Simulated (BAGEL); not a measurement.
**BSiN2H5 (SMILES N[SiH]1BN1): a chain of runs**

Wanted: the energy (HF/cc-pVDZ), then a single-point energy (NEVPT2(2,2)/cc-pVDZ), then the energy (CASPT2(2,2)/cc-pVDZ) of BSiN2H5. 

Program for the calculation: BAGEL 1.2.2.

2 further runs of the same task are left out: 2 set aside as unsound or not needed.

## (1) The system as given

BSiN2H5 has 9 atoms, charge 0, and is taken as a singlet. As SMILES, `N[SiH]1BN1`. The shape is that of a PBE0-D4/def2-TZVP optimisation. This is one conformer, not always the lowest.

Bond lengths: N1–Si2 1.702 Å, Si2–B3 1.914 Å, Si2–N4 1.755 Å, B3–N4 1.389 Å, N1–H5 1.006 Å, N1–H6 1.005 Å, Si2–H7 1.482 Å, B3–H8 1.190 Å, N4–H9 1.011 Å. Some angles: N1–Si2–B3 127.2°, N1–Si2–N4 121.8°, B3–Si2–N4 44.2°, Si2–B3–N4 61.8°, Si2–N4–B3 74.0°, N1–Si2–H7 105.5°, B3–Si2–H7 127.1°, N4–Si2–H7 113.4°, Si2–N1–H5 122.6°, Si2–N1–H6 123.2°.

## (2) The energy at HF/cc-pVDZ (density fitting with svp-jkfit) (run 1)

Contents of hf.json:

```json
{ "bagel" : [

{
  "title" : "molecule",
  "basis" : "cc-pvdz.json",
  "df_basis" : "svp-jkfit",
  "angstrom" : false,
  "geometry" : [
    { "atom" : "N", "xyz" : [ -1.20525409,  3.00106839,  0.41231556 ] },
    { "atom" : "Si", "xyz" : [  0.48926332,  0.33164127,  1.00247703 ] },
    { "atom" : "B", "xyz" : [ -0.44199371, -3.07232240,  0.20822514 ] },
    { "atom" : "N", "xyz" : [  1.22928007, -1.83606357, -1.39539645 ] },
    { "atom" : "H", "xyz" : [ -0.41818316,  4.73054574,  0.40230002 ] },
    { "atom" : "H", "xyz" : [ -2.95136103,  2.98065935, -0.33507112 ] },
    { "atom" : "H", "xyz" : [  2.72348652,  1.17332528,  2.46644786 ] },
    { "atom" : "H", "xyz" : [ -1.40084075, -5.10680155,  0.21616199 ] },
    { "atom" : "H", "xyz" : [  2.14294943, -2.28959217, -3.01014474 ] }
  ]
},
{ "title" : "hf" },
{ "title" : "print", "file" : "orbitals.molden", "orbitals" : true }

]}
```

The basis set cc-pVDZ is read from a file made from the Basis Set Exchange's data (not shown).

On the command line:

```console
$ BAGEL_NUM_THREADS=1 BAGEL hf.json > hf.out
```

Log:

```text
* using 1 threads per process

  ===============================================================
  ===============================================================

  *** Geometry ***

  { "atom" : "N", "xyz" : [     -1.205254,      3.001068,      0.412316 ] },
  { "atom" : "Si", "xyz" : [      0.489263,      0.331641,      1.002477 ] },
  { "atom" : "B", "xyz" : [     -0.441994,     -3.072322,      0.208225 ] },
  { "atom" : "N", "xyz" : [      1.229280,     -1.836064,     -1.395396 ] },
  { "atom" : "H", "xyz" : [     -0.418183,      4.730546,      0.402300 ] },
  { "atom" : "H", "xyz" : [     -2.951361,      2.980659,     -0.335071 ] },
  { "atom" : "H", "xyz" : [      2.723487,      1.173325,      2.466448 ] },
  { "atom" : "H", "xyz" : [     -1.400841,     -5.106802,      0.216162 ] },
  { "atom" : "H", "xyz" : [      2.142949,     -2.289592,     -3.010145 ] },

  Number of auxiliary basis functions:      447

  Since a DF basis is specified, we compute 2- and 3-index integrals:
    o Being stored without compression. Storage requirement is 0.026 GB

  Number of basis functions:       85
  Number of electrons      :       38

    * METHOD: MOLECULE                             0.21

  *** RHF ***

  === Nuclear Repulsion ===
   149.9627512546

      * DIIS with orbital gradients will be used.

  === RHF iteration (cc-pvdz.json) ===
      0       -425.10940292          0.02196275           0.05
      1       -425.33632998          0.01471303           0.05
      2       -425.44861786          0.00179596           0.05
      3       -425.45082536          0.00073104           0.05
      4       -425.45113414          0.00015909           0.05
      5       -425.45115153          0.00004620           0.05
      6       -425.45115348          0.00001494           0.05
      7       -425.45115382          0.00000454           0.05
      8       -425.45115385          0.00000159           0.05
      9       -425.45115386          0.00000061           0.05
     10       -425.45115386          0.00000021           0.09
     11       -425.45115386          0.00000011           0.05
     12       -425.45115386          0.00000003           0.05
     13       -425.45115386          0.00000001           0.05
    * SCF iteration converged.

    * Permanent dipole moment:
           (   -0.033329,    -0.550224,     0.542022) a.u.

    * METHOD: HF                                   0.90

    * METHOD: PRINT                                0.03

  ===============================================================
```

It took 1.5 s on 1 thread of AMD EPYC 7R43 (Zen 3), shared host; peak memory 0.15 GiB.

## (3) The energy at NEVPT2(2,2)/cc-pVDZ (density fitting with svp-jkfit) (run 2)

Contents of calc.json:

```json
{ "bagel": [

{
  "title": "molecule",
  "basis": "cc-pvdz.json",
  "df_basis": "svp-jkfit",
  "angstrom": "false",
  "geometry": [
    { "atom": "N", "xyz": [    -1.20525409,     3.00106839,     0.41231556 ] },
    { "atom": "Si", "xyz": [     0.48926332,     0.33164127,     1.00247703 ] },
    { "atom": "B", "xyz": [    -0.44199371,    -3.07232240,     0.20822514 ] },
    { "atom": "N", "xyz": [     1.22928007,    -1.83606357,    -1.39539645 ] },
    { "atom": "H", "xyz": [    -0.41818316,     4.73054574,     0.40230002 ] },
    { "atom": "H", "xyz": [    -2.95136103,     2.98065935,    -0.33507112 ] },
    { "atom": "H", "xyz": [     2.72348652,     1.17332528,     2.46644786 ] },
    { "atom": "H", "xyz": [    -1.40084075,    -5.10680155,     0.21616199 ] },
    { "atom": "H", "xyz": [     2.14294943,    -2.28959217,    -3.01014474 ] }
  ]
},

{ "title": "hf" },

{ "title": "nevpt2", "nstate": 1, "nact": 2, "nclosed": 18, "active": [11, 23], "maxiter": 200, "natocc": "true", "ncore": 8 },

{ "title": "print", "file": "orbitals.molden", "orbitals": "true" }

]}
```

The basis set cc-pVDZ is read from a file made from the Basis Set Exchange's data (not shown).

On the command line:

```console
$ BAGEL_NUM_THREADS=1 BAGEL calc.json > calc.out
```

Log:

```text
* using 1 threads per process

  ===============================================================
  ===============================================================

  *** Geometry ***

  { "atom" : "N", "xyz" : [     -1.205254,      3.001068,      0.412316 ] },
  { "atom" : "Si", "xyz" : [      0.489263,      0.331641,      1.002477 ] },
  { "atom" : "B", "xyz" : [     -0.441994,     -3.072322,      0.208225 ] },
  { "atom" : "N", "xyz" : [      1.229280,     -1.836064,     -1.395396 ] },
  { "atom" : "H", "xyz" : [     -0.418183,      4.730546,      0.402300 ] },
  { "atom" : "H", "xyz" : [     -2.951361,      2.980659,     -0.335071 ] },
  { "atom" : "H", "xyz" : [      2.723487,      1.173325,      2.466448 ] },
  { "atom" : "H", "xyz" : [     -1.400841,     -5.106802,      0.216162 ] },
  { "atom" : "H", "xyz" : [      2.142949,     -2.289592,     -3.010145 ] },

  Number of auxiliary basis functions:      447

  Since a DF basis is specified, we compute 2- and 3-index integrals:
    o Being stored without compression. Storage requirement is 0.026 GB

  Number of basis functions:       85
  Number of electrons      :       38

    * METHOD: MOLECULE                             0.21

  *** RHF ***

  === Nuclear Repulsion ===
   149.9627512546

      * DIIS with orbital gradients will be used.

  === RHF iteration (cc-pvdz.json) ===
      0       -425.10940292          0.02196275           0.05
      1       -425.33632998          0.01471303           0.05
      2       -425.44861786          0.00179596           0.05
      3       -425.45082536          0.00073104           0.05
      4       -425.45113414          0.00015909           0.05
      5       -425.45115153          0.00004620           0.05
      6       -425.45115348          0.00001494           0.06
      7       -425.45115382          0.00000454           0.05
      8       -425.45115385          0.00000159           0.05
      9       -425.45115386          0.00000061           0.08
     10       -425.45115386          0.00000021           0.05
     11       -425.45115386          0.00000011           0.05
     12       -425.45115386          0.00000003           0.05
     13       -425.45115386          0.00000001           0.05
    * SCF iteration converged.

    * Permanent dipole moment:
           (   -0.033329,    -0.550224,     0.542022) a.u.

    * METHOD: HF                                   0.91

    * freezing 8 orbitals
  ---------------------------
      CASSCF calculation
  ---------------------------

    ==== Active orbitals : =====
         Orbital 11
         Orbital 23
    ============================

    * nstate   :      1
    * nclosed  :     18
    * nact     :      2
    * nvirt    :     65
  === CASSCF iteration (cc-pvdz.json) ===

    * Using the second-order algorithm

      0  0      -425.45129568     4.08e-05      0.01

      1  0      -425.45333947     3.85e-04      0.18

      2  0      -425.46673933     7.98e-04      0.19

      3  0      -425.46784600     1.38e-04      0.28

      4  0      -425.46787919     4.68e-05      0.27

      5  0      -425.46788010     1.47e-05      0.25

      6  0      -425.46788014     4.49e-06      0.27

      7  0      -425.46788014     1.34e-06      0.28

      8  0      -425.46788014     3.95e-07      0.25

      9  0      -425.46788014     1.16e-07      0.24

     10  0      -425.46788014     3.40e-08      0.22

     11  0      -425.46788014     9.95e-09      0.20

    * Second-order optimization converged. *

     guess   0:   closed 1.                   open ..

  === FCI iteration ===

      0  0      -425.45095218     9.34e-02      0.00
      1  0      -425.46786886     1.84e-03      0.00
      2  0 *    -425.46788014     1.62e-16      0.00

     * ci vector, state   0, <S^2> = 0.0000
       2.     0.9959194663
       .2    -0.0902464213

  === DF-NEVPT2 calculation ===

    * 3-index integral transformation done
    * assembly done

      NEVPT2 correlation energy:   -0.4958187801      0.14

          (+0)     -0.4254103671
          (+0)'    -0.0254090239
          (+1)     -0.0053604173
          (+1)'    -0.0000000000
          (+2)     -0.0002435377
          (-1)     -0.0311265012
          (-1)'     0.0000000000
          (-2)     -0.0082689330

      NEVPT2 total energy:       -425.9636989212

    * METHOD: NEVPT2                               2.98

    * METHOD: PRINT                                0.03

  ===============================================================
```

Run time: 4.5 s. Hardware: 1 thread of AMD EPYC 7R43 (Zen 3), shared host; peak memory 0.15 GiB.

## (4) The energy at CASPT2(2,2)/cc-pVDZ (density fitting with svp-jkfit) (run 3)

Contents of job.json:

```json
{ "bagel": [

{
  "title": "molecule",
  "basis": "cc-pvdz.json",
  "df_basis": "svp-jkfit",
  "geometry": [
    { "atom": "N", "xyz": [    -1.20525409,     3.00106839,     0.41231556 ] },
    { "atom": "Si", "xyz": [     0.48926332,     0.33164127,     1.00247703 ] },
    { "atom": "B", "xyz": [    -0.44199371,    -3.07232240,     0.20822514 ] },
    { "atom": "N", "xyz": [     1.22928007,    -1.83606357,    -1.39539645 ] },
    { "atom": "H", "xyz": [    -0.41818316,     4.73054574,     0.40230002 ] },
    { "atom": "H", "xyz": [    -2.95136103,     2.98065935,    -0.33507112 ] },
    { "atom": "H", "xyz": [     2.72348652,     1.17332528,     2.46644786 ] },
    { "atom": "H", "xyz": [    -1.40084075,    -5.10680155,     0.21616199 ] },
    { "atom": "H", "xyz": [     2.14294943,    -2.28959217,    -3.01014474 ] }
  ]
},

{ "title": "hf" },

{ "title": "casscf", "nstate": 1, "nact": 2, "nclosed": 18, "active": [11, 23], "maxiter": 200, "natocc": true },

{ "title": "print", "file": "orbitals.molden", "orbitals": true },

{ "title": "smith", "method": "caspt2", "ms": true, "xms": true, "sssr": true, "shift": 0.2, "shift_imag": true, "ncore": 8 }

]}
```

The basis set cc-pVDZ is read from a file made from the Basis Set Exchange's data (not shown).

On the command line:

```console
$ BAGEL_NUM_THREADS=1 BAGEL job.json > job.out
```

Log:

```text
* using 1 threads per process

  ===============================================================
  ===============================================================

  *** Geometry ***

  { "atom" : "N", "xyz" : [     -1.205254,      3.001068,      0.412316 ] },
  { "atom" : "Si", "xyz" : [      0.489263,      0.331641,      1.002477 ] },
  { "atom" : "B", "xyz" : [     -0.441994,     -3.072322,      0.208225 ] },
  { "atom" : "N", "xyz" : [      1.229280,     -1.836064,     -1.395396 ] },
  { "atom" : "H", "xyz" : [     -0.418183,      4.730546,      0.402300 ] },
  { "atom" : "H", "xyz" : [     -2.951361,      2.980659,     -0.335071 ] },
  { "atom" : "H", "xyz" : [      2.723487,      1.173325,      2.466448 ] },
  { "atom" : "H", "xyz" : [     -1.400841,     -5.106802,      0.216162 ] },
  { "atom" : "H", "xyz" : [      2.142949,     -2.289592,     -3.010145 ] },

  Number of auxiliary basis functions:      447

  Since a DF basis is specified, we compute 2- and 3-index integrals:
    o Being stored without compression. Storage requirement is 0.026 GB

  Number of basis functions:       85
  Number of electrons      :       38

    * METHOD: MOLECULE                             0.22

  *** RHF ***

  === Nuclear Repulsion ===
   149.9627512546

      * DIIS with orbital gradients will be used.

  === RHF iteration (cc-pvdz.json) ===
      0       -425.10940292          0.02196275           0.05
      1       -425.33632998          0.01471303           0.05
      2       -425.44861786          0.00179596           0.05
      3       -425.45082536          0.00073104           0.05
      4       -425.45113414          0.00015909           0.05
      5       -425.45115153          0.00004620           0.05
      6       -425.45115348          0.00001494           0.05
      7       -425.45115382          0.00000454           0.05
      8       -425.45115385          0.00000159           0.09
      9       -425.45115386          0.00000061           0.05
     10       -425.45115386          0.00000021           0.05
     11       -425.45115386          0.00000011           0.05
     12       -425.45115386          0.00000003           0.05
     13       -425.45115386          0.00000001           0.05
    * SCF iteration converged.

    * Permanent dipole moment:
           (   -0.033329,    -0.550224,     0.542022) a.u.

    * METHOD: HF                                   0.91

  ---------------------------
      CASSCF calculation
  ---------------------------

    ==== Active orbitals : =====
         Orbital 11
         Orbital 23
    ============================

    * nstate   :      1
    * nclosed  :     18
    * nact     :      2
    * nvirt    :     65
  === CASSCF iteration (cc-pvdz.json) ===

    * Using the second-order algorithm

      0  0      -425.45129568     4.08e-05      0.02

      1  0      -425.45333947     3.85e-04      0.20

      2  0      -425.46673933     7.98e-04      0.22

      3  0      -425.46784600     1.38e-04      0.35

      4  0      -425.46787919     4.68e-05      0.28

      5  0      -425.46788010     1.47e-05      0.27

      6  0      -425.46788014     4.49e-06      0.27

      7  0      -425.46788014     1.34e-06      0.29

      8  0      -425.46788014     3.95e-07      0.28

      9  0      -425.46788014     1.16e-07      0.24

     10  0      -425.46788014     3.40e-08      0.22

     11  0      -425.46788014     9.95e-09      0.21

    * Second-order optimization converged. *

     guess   0:   closed 1.                   open ..

  === FCI iteration ===

      0  0      -425.45095218     9.34e-02      0.00
      1  0      -425.46786886     1.84e-03      0.00
      2  0 *    -425.46788014     1.62e-16      0.00

     * ci vector, state   0, <S^2> = 0.0000
       2.     0.9959194663
       .2    -0.0902464213

    * METHOD: CASSCF                               2.96

    * METHOD: PRINT                                0.03

  === SMITH program ===

    * freezing 8 orbitals

    * Approximate memory requirement for SMITH calulation per MPI process:
      o Storage requirement for T-amplitude, lambda, and residual is 0.02 GB
      o Storage requirement for MO integrals is 0.01 GB
    * Calculating and saving rdm4f

    * Zeroth order energy : state  0       -1.4794160254

    * CASPT2 iteration is performed using orthogonal basis

      -------------------------------------------  CASPT2 iteration  ---------------------------------------------------
       #      aibj      arbs      arbi      airj      risj      airs      arst      rist         Etot      error   time
      ------------------------------------------------------------------------------------------------------------------

       0  -0.42456  -0.00978  -0.03193  -0.00587  -0.00034  -0.02155  -0.00000  -0.00000   -0.4940341  0.0024044   0.07
       1  -0.42517  -0.00988  -0.03223  -0.00615  -0.00038  -0.02232  -0.00000  -0.00000   -0.4961345  0.0004577   0.06
       2  -0.42527  -0.00988  -0.03219  -0.00616  -0.00039  -0.02235  -0.00000  -0.00000   -0.4962400  0.0001104   0.06
       3  -0.42525  -0.00988  -0.03220  -0.00616  -0.00039  -0.02235  -0.00000  -0.00000   -0.4962447  0.0000303   0.06
       4  -0.42525  -0.00988  -0.03220  -0.00616  -0.00039  -0.02235  -0.00000  -0.00000   -0.4962451  0.0000097   0.06
       5  -0.42526  -0.00988  -0.03220  -0.00616  -0.00039  -0.02235   0.00000  -0.00000   -0.4962451  0.0000026   0.07
       6  -0.42526  -0.00988  -0.03220  -0.00616  -0.00039  -0.02235  -0.00000  -0.00000   -0.4962452  0.0000008   0.07

      ------------------------------------------------------------------------------------------------------------------

    * CASPT2 energy : state  0     -425.9670475269
        w/o shift correction       -425.9641252924
        reference weight              0.8502586460

    * METHOD: SMITH                                0.63

  ===============================================================
```

Wall time 5.4 s (1 thread of AMD EPYC 7R43 (Zen 3), shared host); peak memory 0.17 GiB.

## (5) What came out

| quantity | value |
| --- | --- |
| run 1, HF/cc-pVDZ: total energy | -425.45115 Eh |
| run 1, HF/cc-pVDZ: dipole moment | 1.96 D |
| run 1, HF/cc-pVDZ: HOMO energy | -9.18 eV |
| run 1, HF/cc-pVDZ: LUMO energy | 3.78 eV |
| run 1, HF/cc-pVDZ: HOMO–LUMO gap | 12.96 eV |
| run 2, NEVPT2(2,2)/cc-pVDZ: total energy | -425.96370 Eh |
| run 3, CASPT2(2,2)/cc-pVDZ: total energy | -425.96705 Eh |
